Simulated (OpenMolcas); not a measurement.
# A workflow on CuH4O2F2 (cis-Cu(H2O)2F2)

Wanted: a series of 8 runs (ROHF/ANO-R0, CASSCF(9,5)/ANO-R1, CASPT2[IPEA 0](9,5)/ANO-R1, PC-NEVPT2(9,5)/ANO-R1, MC-PDFT[tOreLYP](9,5)/ANO-R1, SC-NEVPT2(9,5)/ANO-R1) of CuH4O2F2 (cis-Cu(H2O)2F2). 

The calculation is run with OpenMolcas 26.06.

1 further run of the same task is left out (it didn't finish).

## Step 1: The system as given

The species is CuH4O2F2 (9 atoms), meant as a doublet with charge 0. SMILES: `[OH2]->[Cu](<-[OH2])([F])[F]`. The shape comes from GFN2-xTB, which is rough for such elements, and wasn't checked as a minimum. This is one conformer, not always the lowest.

Bond lengths: Cu1–O2 2.170 Å, Cu1–O5 2.171 Å, Cu1–F8 1.778 Å, Cu1–F9 1.778 Å, O2–H3 0.969 Å, O2–H4 0.963 Å, O5–H6 0.969 Å, O5–H7 0.964 Å. Some angles: O2–Cu1–O5 83.6°, O2–Cu1–F8 164.6°, O2–Cu1–F9 81.2°, O5–Cu1–F8 81.2°, O5–Cu1–F9 164.6°, F8–Cu1–F9 114.1°, Cu1–O2–H3 96.5°, Cu1–O2–H4 106.5°, Cu1–O5–H6 96.5°, Cu1–O5–H7 106.2°.

## Step 2: A single-point energy at ROHF/ANO-R0 (sfX2C) (run 1)

Input file mol.xyz:

```xyz
9

Cu    -0.573030    -0.558480    -0.035820
O      1.590880    -0.454990    -0.154150
H      1.723520    -1.345860    -0.511150
H      1.914600    -0.462150     0.752790
O     -0.418350     1.592070     0.215700
H     -1.317540     1.728620     0.549960
H     -0.387890     1.965520    -0.672010
F     -2.296700    -0.186770     0.188980
F     -0.235480    -2.277940    -0.334300
```

Input file step1.inp:

```
* CuF2H4O2 Hartree-Fock

&GATEWAY
  Coord=mol.xyz
  Basis=ANO-R0
  Group=NoSym

&SEWARD

&SCF
  UHF
  Spin=2
  PrOrbitals=1 2

&RASSCF
  FileOrb=$Project.UnaOrb
  Spin=2
  Nactel=1 0 0
  Inactive=33
  Ras2=1
  OutOrbitals=Canonical
  OrbListing=Nothing
```

Started as:

```bash
$ export MOLCAS_MEM=1860
$ pymolcas step1.inp > step1.log
```

Standard output, shortened:

```text
--- Start Module: gateway ---
[...]
--- Stop Module: gateway /rc=_RC_ALL_IS_WELL_ ---
[...]
      Basis functions           39
[...]
--- Start Module: scf ---
[...]
       Convergence after  17 Iterations
[...]
::    Total SCF energy                              -2003.4777888057
[...]
      Total spin, S                                     0.5987961287
[...]
--- Stop Module: scf /rc=_RC_ALL_IS_WELL_ ---
[...]
--- Start Module: rasscf ---
[...]
      Number of active orbitals                  1
[...]
      Spin quantum number                      0.5
[...]
      Active orbitals                            1
[...]
      Number of CSFs                             1
[...]
      Number of root(s) required                 1
[...]
      Convergence after 40 iterations
[...]
      printout of CI-coefficients larger than  0.05 for root  1
      energy=   -2003.455001
      conf/sym  1     Coeff  Weight
             1  u   1.00000 1.00000
      Natural orbitals and occupation numbers for root  1
      sym 1:   1.000000
      ************************************************************************************************************************
      *                                                    Final results                                                     *
[...]
::    RASSCF root number  1 Total energy:  -2003.45500134
[...]
      Total electronic charge=   67.000000
      Total            charge=   -0.000000
[...]
      Dipole Moment (debye):
      Origin of the operator (angstrom)=   -0.4634   -0.4519   -0.0286
                   X=  3.5381E+00               Y=  4.4078E-01               Z= -4.0563E-02           Total=  3.5657E+00
      Quadrupole Moment (debye*angstrom):
[...]
--- Stop Module: rasscf /rc=_RC_ALL_IS_WELL_ ---
[...]
```

It took 7.8 s on 1 thread of Arm Neoverse V1, shared host; peak memory 0.41 GiB.

## Step 3: The excited states at CASSCF(9,5)/ANO-R1 (sfX2C, RICD fitting, 5 states averaged) (run 2)

mol.xyz is that of step 2.

Input file step2.input:

```
>>> EXPORT MOLCAS_PRINT=2

&GATEWAY
 Coord
 mol.xyz
 Basis
 ANO-R0
 Group
 NoSym

&SEWARD

&RASSCF
 FileOrb
 $CurrDir/step1.RasOrb
 Alter
 3
 1 26 31
 1 27 32
 1 29 33
 Spin
 2
 Nactel
 9 0 0
 Inactive
 29
 Ras2
 5
 CIRoot
 5 5 1
 OrbListing
 Nothing
>>> COPY $Project.RunFile RUNFIL1
>>> COPY $Project.RasOrb INPORB

&GATEWAY
 Coord
 mol.xyz
 Basis
 ANO-R1
 Group
 NoSym
 RICD

&SEWARD
>>> COPY $Project.RunFile RUNFIL2

&EXPBAS

&RASSCF
 FileOrb
 $Project.ExpOrb
 Spin
 2
 Nactel
 9 0 0
 Inactive
 29
 Ras2
 5
 CIRoot
 5 5 1
 OrbListing
 Nothing
 OrbAppear
 Compact
```

Started as:

```bash
$ export MOLCAS_MEM=1860
$ pymolcas step2.input > step2.log
```

Standard output, shortened:

```text
--- Start Module: gateway ---
[...]
--- Stop Module: gateway /rc=_RC_ALL_IS_WELL_ ---
[...]
      Basis functions           39
[...]
      Number of active orbitals                  5
[...]
      Spin quantum number                      0.5
[...]
      Active orbitals                            5
[...]
      Number of CSFs                             5
[...]
      Number of root(s) required                 5
[...]
      Convergence after 47 iterations
[...]
      printout of CI-coefficients larger than  0.05 for root  1
      energy=   -2003.439762
      conf/sym  11111     Coeff  Weight
             1  2222u   0.96989 0.94068
             2  222u2  -0.08348 0.00697
             3  22u22  -0.16123 0.02600
             4  2u222  -0.06918 0.00479
             5  u2222  -0.14687 0.02157
[...]
      Natural orbitals and occupation numbers for root  1
      sym 1:   2.000000   2.000000   2.000000   2.000000   1.000000
      Natural orbitals and occupation numbers for root  2
      sym 1:   2.000000   2.000000   1.000000   2.000000   2.000000
      Natural orbitals and occupation numbers for root  3
      sym 1:   2.000000   1.000000   2.000000   2.000000   2.000000
[...]
::    RASSCF root number  1 Total energy:  -2003.43976159
::    RASSCF root number  2 Total energy:  -2003.37290395
[...]
      Basis functions          107
[...]
      Convergence after 39 iterations
[...]
      Natural orbitals and occupation numbers for root  2
      sym 1:   2.000000   2.000000   1.000000   2.000000   2.000000
      Natural orbitals and occupation numbers for root  3
      sym 1:   2.000000   2.000000   2.000000   1.000000   2.000000
      Natural orbitals and occupation numbers for root  4
      sym 1:   2.000000   1.000000   2.000000   2.000000   2.000000
      Natural orbitals and occupation numbers for root  5
      sym 1:   1.000000   2.000000   2.000000   2.000000   2.000000
      ************************************************************************************************************************
      *                                                    Final results                                                     *
[...]
::    RASSCF root number  2 Total energy:  -2004.55990820
::    RASSCF root number  3 Total energy:  -2004.54084293
::    RASSCF root number  4 Total energy:  -2004.53276568
::    RASSCF root number  5 Total energy:  -2004.53095759
[...]
      Total electronic charge=   67.000000
      Total            charge=   -0.000000
[...]
```

Wall time 38 s (1 thread of Arm Neoverse V1, shared host); peak memory 0.41 GiB.

The roots found:

```csv
excited state,energy (eV)
1,0.795
2,1.314
3,1.533
4,1.583
```

(Continued in part 2 of 2.)
